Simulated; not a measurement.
# RhCl2: one candidate structure, part 3 of 4

Where does RhCl2 go from the start given, beta-cristobalite type (Fd-3m, No. 227)?

DFT PBE, scalar-relativistic, plane waves, PAW. Earlier steps stand in the parts before.

## 6. Rattled and relaxed without symmetry

Atoms are moved at random (σ = 0.05 Å a coordinate) and the cell is strained at random by about 1.5 %.

Input file input.yaml:

```yaml
crystal:
  lattice:
    - [0.0479099372, 5.144306715, 5.2581806168]
    - [5.3759429554, -0.0605669229, 5.3666574768]
    - [5.1846077748, 5.0614483944, 0.1307682578]
  atoms:
    - { symbol: Rh, position: [0.0034348061, -0.0079445514, 0.0103525708] }
    - { symbol: Rh, position: [0.2492676191, 0.2498358524, 0.2562450343] }
    - { symbol: Cl, position: [0.1249316251, 0.1221088039, 0.1217944065] }
    - { symbol: Cl, position: [0.6280901353, 0.1286114393, 0.1154992551] }
    - { symbol: Cl, position: [0.1109090816, 0.1321422792, 0.6324017878] }
    - { symbol: Cl, position: [0.1333667327, 0.6252461766, 0.1137069454] }
basis:
  ecutwfc: 420
kpoints:
  mp_grid: { grid: [4, 4, 4] }
hamiltonian:
  xc: pbe
scf:
  occupations: { method: gaussian, width: 0.1 }
output:
  forces: true
  stress: true
  eigenvalues: true
relax:
  adjacent_minimum: "off"
  f_tol: 0.015
  max_steps: 120
  cell: { stress_tol: 0.15 }
```

Started as:

```bash
> dft run input.yaml --threads 1 --pin off --max-ram 2560MiB --backend cpu --events-out ev --progress --plain --runs-dir out
```

What it wrote:

```text
Warning: RAYON_NUM_THREADS=1 ignored (pool sized by the plan → 1); use --threads N
Engine: dft, aarch64-unknown-linux-gnu
Pseudopotentials: kind: paw
Pseudopotential: Rh, paw, valence charge 17, recommended cutoff 420 eV (normal), Rh.paw
Pseudopotential: Cl, paw, valence charge 7, recommended cutoff 420 eV (normal), Cl.paw
Functional definition: PBE
  parameter kappa = 0.804
  parameter beta = 0.06672455060314922
  exchange = pbe_x(kappa = kappa, mu = beta*pi^2/3)
  correlation = pbe_c(beta = beta)
Crystal: 6 atoms, lattice volume = 282.944 Å³
Basis set: ecut = 420 eV, 5543 PW (Γ), exchange–correlation on 100×108×100 points (8 copies of the dense FFT grid, shifted against one another)
Bands: 38, of which v1, the nominal top of the filled ones, is band 31 counted from 1 (30 counted from 0)
Symmetry: 1 space group operations
Space group: P1 (ITA 1), of the structure as read, at distance tolerance 6.6e-5 Å
k-points: 36 of 64 (time reversal used)
Non-local potential: Rh, projectors of the file, l = 0: 3, l = 1: 2, l = 2: 2, l = 3: 1
Non-local potential: Cl, projectors of the file, l = 0: 2, l = 1: 2, l = 2: 2
PAW form: soft (Blöchl's): semilocal exchange-correlation on the pseudo side does not see the compensation charge
PAW one-centre angular grid: Rh, 590 points (default); XC on 64 Gauss nodes
PAW one-centre angular grid: Cl, 110 points (default); XC on 64 Gauss nodes
Initial density: superposition of atomic densities (neutral atoms: chi_scale 0, normalization atom), corrected by the library's trained network
Initial wavefunctions: pseudopotential atomic-orbital guess
Functional: x = pbe(κ = 0.804, μ = 0.2195149727645171), c = pbe(β = 0.06672455060314922)
SCF iter   1: F=—  HF=-17124.274620 eV  |F-HF|=—  |Δ(HF+E_count)|=         —  Δρ=6.32e-3  dr2=6.75e-2  ethr=1.77e-3  ⟨swp⟩=6.8  Hψ=6044  notcnv=0
preconditioner: auto → LDOS  [metal: Δε(μ)=0.009 eV  Ē_g=9.064 eV  σ=0.100 eV  W_gap=0.05  n_scr=56 (ndim 8)  ℏωp=15.0 eV  f_vac=0.494  D(μ)=8.41/eV (n_scr^D=58)  β→1.0]
SCF iter   2: F=—  HF=-17124.276750 eV  |F-HF|=—  |Δ(HF+E_count)|=   2.13e-3  Δρ=3.24e-3  dr2=2.17e-2  ethr=1.09e-4  ⟨swp⟩=3.6  Hψ=2865  notcnv=0  defer=61
SCF iter   3: F=—  HF=-17124.274487 eV  |F-HF|=—  |Δ(HF+E_count)|=   2.26e-3  Δρ=1.56e-3  dr2=9.82e-3  ethr=3.51e-5  ⟨swp⟩=2.2  Hψ=2400  notcnv=0  defer=61
SCF iter   4: F=—  HF=-17124.273500 eV  |F-HF|=—  |Δ(HF+E_count)|=   9.86e-4  Δρ=1.07e-3  dr2=4.37e-3  ethr=1.58e-5  ⟨swp⟩=1.0  Hψ=1307  notcnv=0  defer=61
SCF iter   5: F=—  HF=-17124.272698 eV  |F-HF|=—  |Δ(HF+E_count)|=   8.02e-4  Δρ=3.67e-4  dr2=5.00e-4  ethr=7.05e-6  ⟨swp⟩=2.0  Hψ=2118  notcnv=0  defer=61
SCF iter   6: F=—  HF=-17124.272599 eV  |F-HF|=—  |Δ(HF+E_count)|=   9.86e-5  Δρ=1.10e-4  dr2=4.58e-5  ethr=8.07e-7  ⟨swp⟩=2.0  Hψ=1926  notcnv=0  defer=61
SCF iter   7: F=—  HF=-17124.272469 eV  |F-HF|=—  |Δ(HF+E_count)|=   1.31e-4  Δρ=4.95e-5  dr2=1.33e-5  ethr=7.39e-8  ⟨swp⟩=1.1  Hψ=1461  notcnv=0  defer=61
SCF iter   8: F=—  HF=-17124.272468 eV  |F-HF|=—  |Δ(HF+E_count)|=   6.31e-7  Δρ=2.10e-5  dr2=2.58e-6  ethr=2.15e-8  ⟨swp⟩=1.0  Hψ=1307  notcnv=0  defer=61
SCF iter   9: F=—  HF=-17124.272468 eV  |F-HF|=—  |Δ(HF+E_count)|=   1.52e-7  Δρ=6.68e-6  dr2=1.23e-7  ethr=4.16e-9  ⟨swp⟩=1.0  Hψ=1307  notcnv=0  defer=61
SCF iter  10: F=-17124.272468 eV  HF=-17124.272468 eV  |F-HF|=2.48e-9  |Δ(HF+E_count)|=   2.45e-9  Δρ=1.47e-6  dr2=4.47e-9  ethr=1.61e-10  ⟨swp⟩=12.0  Hψ=5668  notcnv=0
SCF 1 converged in 10 iterations: F = -17124.272468 eV  dr2 = 4.47e-9
relax step   1: F+E_penalty+E_count = -17124.27246795 eV  Δ(F+E_penalty+E_count) = +0.000e0 eV  max|allowed force component| = 6.839e-1 eV/Å  Δτ_max = 0.0000 Å  P = +1.415 GPa  Ω = 282.944 Å³  (10 SCF iters, dr2 threshold 1.00e-7 eV, accepted)
Crystal: 6 atoms, lattice volume = 291.029 Å³
Basis set: ecut = 420 eV, 5715 PW (Γ), exchange–correlation on 100×108×100 points (8 copies of the dense FFT grid, shifted against one another)
Initial density: handed on by an earlier stage of this run
Initial wavefunctions: those handed on with the density
iter 1 solved again at ethr=3.00e-4 eV; its pass at ethr=3.10e-3 eV (dr2=1.86e-1 eV) is discarded
SCF iter   1: F=—  HF=-17124.381840 eV  |F-HF|=—  |Δ(HF+E_count)|=         —  Δρ=6.12e-3  dr2=1.95e-1  ethr=3.00e-4  ⟨swp⟩=1.0  Hψ=6392  notcnv=0
preconditioner: auto → LDOS  [metal: Δε(μ)=0.005 eV  Ē_g=8.839 eV  σ=0.100 eV  W_gap=0.03  n_scr=56 (ndim 8)  ℏωp=14.8 eV  f_vac=0.502  D(μ)=9.11/eV (n_scr^D=62)  β→1.0]
SCF iter   2: F=—  HF=-17124.371944 eV  |F-HF|=—  |Δ(HF+E_count)|=   9.90e-3  Δρ=3.14e-3  dr2=2.37e-2  ethr=3.00e-4  ⟨swp⟩=2.0  Hψ=1507  notcnv=0
SCF iter   3: F=—  HF=-17124.373188 eV  |F-HF|=—  |Δ(HF+E_count)|=   1.24e-3  Δρ=1.97e-3  dr2=1.22e-2  ethr=3.82e-5  ⟨swp⟩=2.1  Hψ=2245  notcnv=0
SCF iter   4: F=—  HF=-17124.372218 eV  |F-HF|=—  |Δ(HF+E_count)|=   9.70e-4  Δρ=6.21e-4  dr2=1.85e-3  ethr=1.98e-5  ⟨swp⟩=2.1  Hψ=2363  notcnv=0
SCF iter   5: F=—  HF=-17124.372188 eV  |F-HF|=—  |Δ(HF+E_count)|=   3.00e-5  Δρ=1.77e-4  dr2=1.25e-4  ethr=2.98e-6  ⟨swp⟩=1.2  Hψ=1377  notcnv=0
SCF iter   6: F=—  HF=-17124.372043 eV  |F-HF|=—  |Δ(HF+E_count)|=   1.45e-4  Δρ=1.09e-4  dr2=5.96e-5  ethr=2.01e-7  ⟨swp⟩=2.0  Hψ=2076  notcnv=0
SCF iter   7: F=—  HF=-17124.372035 eV  |F-HF|=—  |Δ(HF+E_count)|=   7.74e-6  Δρ=5.86e-5  dr2=1.56e-5  ethr=9.61e-8  ⟨swp⟩=1.0  Hψ=1368  notcnv=0
SCF iter   8: F=—  HF=-17124.372033 eV  |F-HF|=—  |Δ(HF+E_count)|=   2.73e-6  Δρ=2.83e-5  dr2=1.73e-6  ethr=2.52e-8  ⟨swp⟩=2.0  Hψ=1610  notcnv=0
SCF iter   9: F=-17124.372032 eV  HF=-17124.372032 eV  |F-HF|=5.81e-8  |Δ(HF+E_count)|=   2.82e-7  Δρ=8.64e-6  dr2=1.13e-7  ethr=9.68e-10  ⟨swp⟩=6.2  Hψ=5393  notcnv=0
SCF 2 converged in 9 iterations: F = -17124.372032 eV  dr2 = 1.13e-7
relax step   2: F+E_penalty+E_count = -17124.37203222 eV  Δ(F+E_penalty+E_count) = -9.956e-2 eV  max|allowed force component| = 3.580e-1 eV/Å  Δτ_max = 0.0368 Å  P = +0.465 GPa  Ω = 291.029 Å³  energy of the carried Pulay correction = -6.192e-4 eV  (9 SCF iters, dr2 threshold 6.00e-7 eV, accepted)
Crystal: 6 atoms, lattice volume = 294.899 Å³
Basis set: ecut = 420 eV, 5789 PW (Γ), exchange–correlation on 100×108×100 points (8 copies of the dense FFT grid, shifted against one another)
iter 1 solved again at ethr=2.77e-4 eV; its pass at ethr=3.10e-3 eV (dr2=1.72e-1 eV) is discarded
SCF iter   1: F=—  HF=-17124.433577 eV  |F-HF|=—  |Δ(HF+E_count)|=         —  Δρ=1.22e-2  dr2=1.72e-1  ethr=2.77e-4  ⟨swp⟩=1.0  Hψ=7608  notcnv=0
preconditioner: auto → LDOS  [metal: Δε(μ)=0.006 eV  Ē_g=8.759 eV  σ=0.100 eV  W_gap=0.04  n_scr=58 (ndim 8)  ℏωp=14.7 eV  f_vac=0.502  D(μ)=6.84/eV (n_scr^D=50)  β→1.0]
SCF iter   2: F=—  HF=-17124.434377 eV  |F-HF|=—  |Δ(HF+E_count)|=   7.99e-4  Δρ=6.93e-3  dr2=8.68e-2  ethr=2.77e-4  ⟨swp⟩=2.1  Hψ=2641  notcnv=0  defer=1
SCF iter   3: F=—  HF=-17124.410128 eV  |F-HF|=—  |Δ(HF+E_count)|=   2.42e-2  Δρ=1.52e-3  dr2=5.64e-3  ethr=1.40e-4  ⟨swp⟩=2.2  Hψ=2314  notcnv=0  defer=1
SCF iter   4: F=—  HF=-17124.409334 eV  |F-HF|=—  |Δ(HF+E_count)|=   7.94e-4  Δρ=4.44e-4  dr2=9.28e-4  ethr=9.10e-6  ⟨swp⟩=2.0  Hψ=2212  notcnv=0  defer=1
SCF iter   5: F=—  HF=-17124.409280 eV  |F-HF|=—  |Δ(HF+E_count)|=   5.47e-5  Δρ=1.95e-4  dr2=1.70e-4  ethr=1.50e-6  ⟨swp⟩=1.9  Hψ=2017  notcnv=0  defer=1
SCF iter   6: F=—  HF=-17124.409142 eV  |F-HF|=—  |Δ(HF+E_count)|=   1.38e-4  Δρ=4.79e-5  dr2=3.29e-6  ethr=2.75e-7  ⟨swp⟩=1.7  Hψ=1862  notcnv=0  defer=1
SCF iter   7: F=-17124.409142 eV  HF=-17124.409142 eV  |F-HF|=2.47e-7  |Δ(HF+E_count)|=   1.19e-7  Δρ=1.21e-5  dr2=4.25e-7  ethr=9.68e-10  ⟨swp⟩=8.9  Hψ=6171  notcnv=0
SCF 3 converged in 7 iterations: F = -17124.409142 eV  dr2 = 4.25e-7
relax step   3: F+E_penalty+E_count = -17124.40914158 eV  Δ(F+E_penalty+E_count) = -3.711e-2 eV  max|allowed force component| = 9.135e-2 eV/Å  Δτ_max = 0.2000 Å  P = -0.146 GPa  Ω = 294.899 Å³  energy of the carried Pulay correction = -9.094e-4 eV  (7 SCF iters, dr2 threshold 6.00e-7 eV, accepted)
[... from here on, the SCF cycles and remarks between the steps are left out ...]
relax step   4: F+E_penalty+E_count = -17124.43486573 eV  Δ(F+E_penalty+E_count) = -2.572e-2 eV  max|allowed force component| = 7.058e-2 eV/Å  Δτ_max = 0.2000 Å  P = -0.231 GPa  Ω = 290.711 Å³  energy of the carried Pulay correction = -5.952e-4 eV  (8 SCF iters, dr2 threshold 5.22e-7 eV, accepted)
relax step   5: F+E_penalty+E_count = -17124.45589056 eV  Δ(F+E_penalty+E_count) = -2.102e-2 eV  max|allowed force component| = 7.604e-2 eV/Å  Δτ_max = 0.1952 Å  P = -0.589 GPa  Ω = 284.363 Å³  energy of the carried Pulay correction = -1.100e-4 eV  (9 SCF iters, dr2 threshold 3.28e-7 eV, accepted)
relax step   6: F+E_penalty+E_count = -17124.46746935 eV  Δ(F+E_penalty+E_count) = -1.158e-2 eV  max|allowed force component| = 3.621e-1 eV/Å  Δτ_max = 0.1942 Å  P = -0.263 GPa  Ω = 269.983 Å³  energy of the carried Pulay correction = +1.030e-3 eV  (9 SCF iters, dr2 threshold 6.00e-7 eV, accepted)
relax step   7: F+E_penalty+E_count = -17124.50424290 eV  Δ(F+E_penalty+E_count) = -3.677e-2 eV  max|allowed force component| = 5.405e-2 eV/Å  Δτ_max = 0.2000 Å  P = +0.035 GPa  Ω = 253.408 Å³  energy of the carried Pulay correction = +2.421e-3 eV  (9 SCF iters, dr2 threshold 6.00e-7 eV, accepted)
relax step   8: F+E_penalty+E_count = -17124.50873799 eV  Δ(F+E_penalty+E_count) = -4.495e-3 eV  max|allowed force component| = 3.533e-2 eV/Å  Δτ_max = 0.0736 Å  P = -0.016 GPa  Ω = 254.783 Å³  energy of the carried Pulay correction = +2.302e-3 eV  (8 SCF iters, dr2 threshold 1.83e-7 eV, accepted)
relax step   9: F+E_penalty+E_count = -17124.50990927 eV  Δ(F+E_penalty+E_count) = -1.171e-3 eV  max|allowed force component| = 1.606e-2 eV/Å  Δτ_max = 0.0392 Å  P = -0.025 GPa  Ω = 253.978 Å³  energy of the carried Pulay correction = +2.371e-3 eV  (8 SCF iters, dr2 threshold 7.80e-8 eV, accepted)
relax step  10: F+E_penalty+E_count = -17124.51026714 eV  Δ(F+E_penalty+E_count) = -3.579e-4 eV  max|allowed force component| = 1.869e-2 eV/Å  Δτ_max = 0.0223 Å  P = +0.022 GPa  Ω = 253.190 Å³  energy of the carried Pulay correction = +2.440e-3 eV  (8 SCF iters, dr2 threshold 1.61e-8 eV, accepted)
relax step  11: F+E_penalty+E_count = -17124.51059529 eV  Δ(F+E_penalty+E_count) = -3.282e-4 eV  max|allowed force component| = 1.305e-2 eV/Å  Δτ_max = 0.0181 Å  P = +0.004 GPa  Ω = 252.476 Å³  energy of the carried Pulay correction = +2.501e-3 eV  (7 SCF iters, dr2 threshold 2.18e-8 eV, accepted)
Basis set: ecut = 420 eV, 4933 PW (Γ), exchange–correlation on 100×100×96 points (8 copies of the dense FFT grid, shifted against one another)
Initial wavefunctions: pseudopotential atomic-orbital guess (no wavefunctions were taken with the density)
iter 1 solved again at ethr=2.37e-7 eV; its pass at ethr=3.10e-3 eV (dr2=1.47e-4 eV) is discarded
SCF iter   1: F=—  HF=-17124.508000 eV  |F-HF|=—  |Δ(HF+E_count)|=         —  Δρ=1.64e-4  dr2=9.32e-6  ethr=2.37e-7  ⟨swp⟩=3.0  Hψ=9584  notcnv=0
preconditioner: auto → LDOS  [metal: Δε(μ)=0.031 eV  Ē_g=8.856 eV  σ=0.100 eV  W_gap=0.17  n_scr=48 (ndim 8)  ℏωp=15.8 eV  f_vac=0.439  D(μ)=6.27/eV (n_scr^D=42)  β→1.0]
SCF iter   2: F=—  HF=-17124.508337 eV  |F-HF|=—  |Δ(HF+E_count)|=   3.37e-4  Δρ=5.89e-5  dr2=2.92e-6  ethr=1.50e-8  ⟨swp⟩=2.0  Hψ=2685  notcnv=0
SCF iter   3: F=—  HF=-17124.508176 eV  |F-HF|=—  |Δ(HF+E_count)|=   1.61e-4  Δρ=1.34e-5  dr2=1.40e-7  ethr=4.70e-9  ⟨swp⟩=2.0  Hψ=2486  notcnv=0
SCF iter   4: F=—  HF=-17124.508176 eV  |F-HF|=—  |Δ(HF+E_count)|=   4.39e-7  Δρ=4.04e-6  dr2=1.44e-8  ethr=2.25e-10  ⟨swp⟩=2.1  Hψ=2428  notcnv=0
SCF iter   5: F=—  HF=-17124.508176 eV  |F-HF|=—  |Δ(HF+E_count)|=   1.92e-8  Δρ=8.29e-7  dr2=1.36e-9  ethr=2.33e-11  ⟨swp⟩=2.0  Hψ=2483  notcnv=0
SCF iter   6: F=-17124.508176 eV  HF=-17124.508176 eV  |F-HF|=2.33e-10  |Δ(HF+E_count)|=   1.33e-9  Δρ=2.79e-7  dr2=2.85e-10  ethr=1.00e-12  ⟨swp⟩=6.6  Hψ=5171  notcnv=0
SCF 12 converged in 6 iterations: F = -17124.508176 eV  dr2 = 2.85e-10
relax step  12: F+E_penalty+E_count = -17124.50817645 eV  Δ(F+E_penalty+E_count) = +2.419e-3 eV  max|allowed force component| = 1.300e-2 eV/Å  Δτ_max = 0.0000 Å  P = +0.004 GPa  Ω = 252.476 Å³  stress off target by 2.55e-2 GPa  SCF on the basis re-selected at this cell (its energy is not comparable with the rows above)  (6 SCF iters)
basis re-selected at this cell: Δ(F+E_penalty+E_count) = +2.419e-3 eV, ΔP = +0.000 GPa vs the last step (what re-selecting the basis moved, of the pressure what is left beyond the Pulay correction that the steps carried, after the strain that the cell walked since its last selection, with what the two solves' SCF thresholds leave and, on support functions, any second-order correction that the steps lacked; it is no measure of the basis error at this ecutwfc). The dense FFT grid was sized anew with the basis: this SCF ran on 50×50×48 points, the steps before it on 50×54×50, so part of this shift can come from that change (see relax.cell in the input reference). This SCF's stress stands 2.55e-2 GPa from its target on what of the cell is left free (relax.cell.stress_tol is 1.50e-1 GPa) and its largest allowed force component is 1.30e-2 eV/Å (relax.f_tol is 1.50e-2 eV/Å): within both
SCF converged after 6 iterations
Free energy (F): -17124.508176 eV
Harris-Foulkes:  -17124.508176 eV  (|F-HF|=2.33e-10)
Internal energy: -17124.476832 eV  (E = F + TS)
E sigma→0 (E₀):  -17124.492504 eV
Entropy (-TS):   -0.031344 eV (-5.224 meV/atom)
Fermi energy:    1.034315 eV
--- Per-component energies (eV) ---
  E_band       = -1052.380576
  E_kinetic    = 1788.339293
  E_local      = -10344.622991  (includes V_loc(G=0)·N_el)
  E_nonlocal   = 832.469567
  E_hartree    = 4121.232136
  E_xc         = -865.304961
  E_vxc        = -1035.633430  (∫ρ·V_xc dr)
  E_paw        = -9814.706962  (= ΣΔE_a)
  E_vpaw       = -535.400162  (= ΣTr[D̂ρ^β])
  E_aug_tail   = 0.002080  (compensation charges beyond the density's cutoff)
  E_ewald      = -2841.884994
  E_smearing   = -0.031344  (= −TS)
  E_closure    = 0.000000  (closes the sum)
  Σ components = -17124.508176   (vs F -17124.508176, Δ=0.00e0)
--- Forces (eV/Å), atoms counted from 1 ---
  atom   1  Rh    -0.01103818     0.01299627    -0.00542632
  atom   2  Rh    -0.00021184     0.00528359     0.00475495
  atom   3  Cl    -0.00451877    -0.00449605    -0.00555532
  atom   4  Cl     0.00363002    -0.00314630    -0.00202864
  atom   5  Cl     0.00138648    -0.00475734     0.00338129
  atom   6  Cl     0.01075136    -0.00588216     0.00487492
  max |Σ_I F_I| component: 1.99e-6 eV/Å
--- Stress (GPa, compression-positive) ---
       -0.017025      -0.005791      -0.001947
       -0.005791       0.020208      -0.008520
       -0.001947      -0.008519       0.010248
  P = ⅓ Tr σ = 0.0045 GPa (0.045 kbar)
--- Band table (eV; the first three rows and the last of 36) ---
  k-point 0: bands = ["-77.2259", "-77.2224", "-45.2111", "-45.2089", "-45.1733", "-45.1632", "-45.1346", "-45.1147", "-14.9506", "-14.6644", "-14.5895", "-14.5596", "-5.2092", "-4.7346", "-4.6454", "-4.5544", "-3.5835", "-3.5280", "-3.1649", "-3.1106", "-2.8969", "-2.4174", "-1.9660", "-1.9232", "-0.6984", "-0.6673", "-0.5895", "-0.5156", "-0.4197", "0.7403", "0.8343", "2.0741", "2.1467", "2.2698", "4.1663", "6.7644", "7.7163", "7.8737"]
  k-point 1: bands = ["-77.2259", "-77.2224", "-45.2111", "-45.2089", "-45.1733", "-45.1632", "-45.1346", "-45.1147", "-14.9192", "-14.6650", "-14.6161", "-14.5662", "-5.1942", "-4.7348", "-4.6537", "-4.5889", "-3.5450", "-3.4602", "-3.2489", "-3.0971", "-2.8923", "-2.4948", "-2.2081", "-1.9195", "-0.7328", "-0.6182", "-0.3931", "-0.2864", "0.0684", "0.6077", "0.7633", "1.7201", "1.9918", "2.0988", "4.6878", "6.7845", "7.2676", "7.7515"]
  k-point 2: bands = ["-77.2259", "-77.2224", "-45.2111", "-45.2089", "-45.1733", "-45.1632", "-45.1346", "-45.1147", "-14.8792", "-14.6704", "-14.6491", "-14.5701", "-5.1753", "-4.7264", "-4.6847", "-4.6123", "-3.5281", "-3.3803", "-3.2952", "-3.0435", "-2.9090", "-2.5747", "-2.4535", "-1.9119", "-0.7208", "-0.6081", "-0.0861", "0.1533", "0.3631", "0.5147", "0.7234", "1.1515", "1.8128", "1.9701", "5.5463", "6.2215", "6.8560", "7.3903"]
  k-point 35: bands = ["-77.2259", "-77.2224", "-45.2110", "-45.2090", "-45.1733", "-45.1632", "-45.1346", "-45.1147", "-14.8339", "-14.7866", "-14.5900", "-14.5605", "-5.0338", "-4.8846", "-4.6380", "-4.5481", "-3.5878", "-3.5060", "-3.0672", "-2.9109", "-2.8514", "-2.5563", "-2.4443", "-2.2971", "-0.7576", "-0.7304", "-0.1520", "-0.0597", "0.5549", "0.6406", "0.9286", "0.9644", "1.8562", "1.9067", "5.3273", "6.0401", "8.0220", "8.1202"]
--- Relaxed structure (11 steps of the walk, 11 accepted, 1 SCFs on fresh bases) ---
  F+E_penalty+E_count = -17124.50817645 eV   max|allowed force component| = 1.300e-2 eV/Å   (the final SCF, on the basis selected at the relaxed cell)
  cell:  # Å, volume = 252.4763 Å³
    - [0.19212193047956388, 5.189112973671552, 5.381477815634115]
    - [4.988471775209247, 0.2408459596074719, 5.348069091091835]
    - [4.908571042656817, 5.0663999398973845, 0.31682941707174694]
  atoms:
    - { symbol: Rh, position: [0.0014617094004013443, 0.0019300961998190936, -8.097336854408525e-5] }
    - { symbol: Rh, position: [0.25150841752686687, 0.24512953361902046, 0.24790040809828878] }
    - { symbol: Cl, position: [0.1442870118353877, 0.09060785159340626, 0.1392563908868914] }
    - { symbol: Cl, position: [0.6276420382815273, 0.025292364129790745, 0.2352107290617923] }
    - { symbol: Cl, position: [-0.00011168936787883665, 0.26698672991819733, 0.6268681892493987] }
    - { symbol: Cl, position: [0.22521251222369543, 0.620053424539766, 0.0008452559721735531] }
```

Run time: 5.9 min. Hardware: 1 thread of Arm Neoverse V2, shared host; peak memory 0.62 GiB.

The steps of the relaxation:

| step | E - E(step 1) (eV/cell) | largest force component (eV/Å) | pressure (GPa) | volume (Å³) |
| --- | --- | --- | --- | --- |
| 1 | 0.0000 | 0.6839 | 1.42 | 282.94 |
| 2 | -0.0996 | 0.3580 | 0.47 | 291.03 |
| 3 | -0.1367 | 0.0913 | -0.15 | 294.90 |
| 4 | -0.1624 | 0.0706 | -0.23 | 290.71 |
| 5 | -0.1834 | 0.0760 | -0.59 | 284.36 |
| 6 | -0.1950 | 0.3621 | -0.26 | 269.98 |
| 7 | -0.2318 | 0.0540 | 0.04 | 253.41 |
| 8 | -0.2363 | 0.0353 | -0.02 | 254.78 |
| 9 | -0.2374 | 0.0161 | -0.02 | 253.98 |
| 10 | -0.2378 | 0.0187 | 0.02 | 253.19 |
| 11 | -0.2381 | 0.0130 | 0.00 | 252.48 |
| 12 | -0.2357 | 0.0130 | 0.00 | 252.48 |

Step 1 is the start. Step 12 repeats the geometry before it on a plane-wave basis chosen anew for that cell, so its energy need not be comparable with the rows above.

|  | before | after | change |
| --- | --- | --- | --- |
| a (Å) | 7.356 | 7.478 | +1.7 % |
| b (Å) | 7.596 | 7.317 | -3.7 % |
| c (Å) | 7.247 | 7.061 | -2.6 % |
| α (°) | 59.10 | 57.97 | -1.9 % |
| β (°) | 59.60 | 56.77 | -4.8 % |
| γ (°) | 59.73 | 55.51 | -7.1 % |
| volume (Å³/atom) | 47.16 | 42.08 | -10.8 % |
| shortest distance (Å) | 2.206 | 2.265 | +2.7 % |
| space group (0.01 Å) | P1 | P1 | same |

Against the unmoved cell on the same mesh the energy changed by -19.2 meV/atom and the volume by -14.7 %; the space group found is P1 at a tolerance of 0.1 Å. It fell into a lower structure: the start was a saddle or a shallow minimum. That structure is relaxed properly next.

## 7. Probe: one point at the start (the lower structure)

Input file input.yaml:

```yaml
crystal:
  lattice:
    - [6.8914029354, 0.0, 0.0]
    - [-3.3952680589, 6.0318130712, 0.0]
    - [-0.2230693264, -3.5946178259, 6.0738638174]
  atoms:
    - { symbol: Rh, position: [0.9980699038, 0.9966081944, 0.9966891678] }
    - { symbol: Rh, position: [0.7548704664, 0.5033620489, 0.2554616408] }
    - { symbol: Cl, position: [0.9093921484, 0.7651051366, 0.6258487457] }
    - { symbol: Cl, position: [0.9747076359, 0.3470655976, 0.1118548685] }
    - { symbol: Cl, position: [0.7330132701, 0.7331249594, 0.1062567702] }
    - { symbol: Cl, position: [0.3799465755, 0.1547340632, 0.1538888073] }
basis:
  ecutwfc: 420
kpoints:
  mp_grid: { grid: [4, 4, 4] }
hamiltonian:
  xc: pbe
scf:
  occupations: { method: gaussian, width: 0.1 }
  lower_state_search: "off"
output:
  forces: true
  stress: true
  eigenvalues: true
```

Started as:

```bash
> dft run input.yaml --threads 1 --pin off --max-ram 2560MiB --backend cpu --events-out ev --progress --plain --runs-dir out
```

What it wrote (excerpt; [...] marks lines left out):

```text
[...]
SCF converged after 9 iterations
Free energy (F): -17124.508176 eV
[...]
E sigma→0 (E₀):  -17124.492504 eV
Entropy (-TS):   -0.031344 eV (-5.224 meV/atom)
Fermi energy:    1.034317 eV
[...]
--- Forces (eV/Å), atoms counted from 1 ---
  atom   1  Rh     0.01707647     0.00525361     0.00213520
  atom   2  Rh     0.00395647    -0.00201913    -0.00562418
  atom   3  Cl    -0.00010496     0.00116225     0.00839166
  atom   4  Cl    -0.00480254     0.00189891     0.00075874
  atom   5  Cl    -0.00436373    -0.00413281     0.00008147
  atom   6  Cl    -0.01173103    -0.00213559    -0.00575431
[...]
--- Stress (GPa, compression-positive) ---
        0.007833       0.014031      -0.012812
        0.014031       0.012511       0.003947
       -0.012813       0.003945      -0.006916
  P = ⅓ Tr σ = 0.0045 GPa (0.045 kbar)
--- Band table (eV; the first three rows and the last of 36) ---
[...]
```

It took 21 s on 1 thread of Arm Neoverse V2, shared host; peak memory 0.54 GiB.

The probe gives pressure 0.0 GPa, largest force 0.02 eV/Å, gap on this mesh none (metal). The gap decides the next run's mesh: 8×8×6 points.

(Part 3 of 4 ends here.)
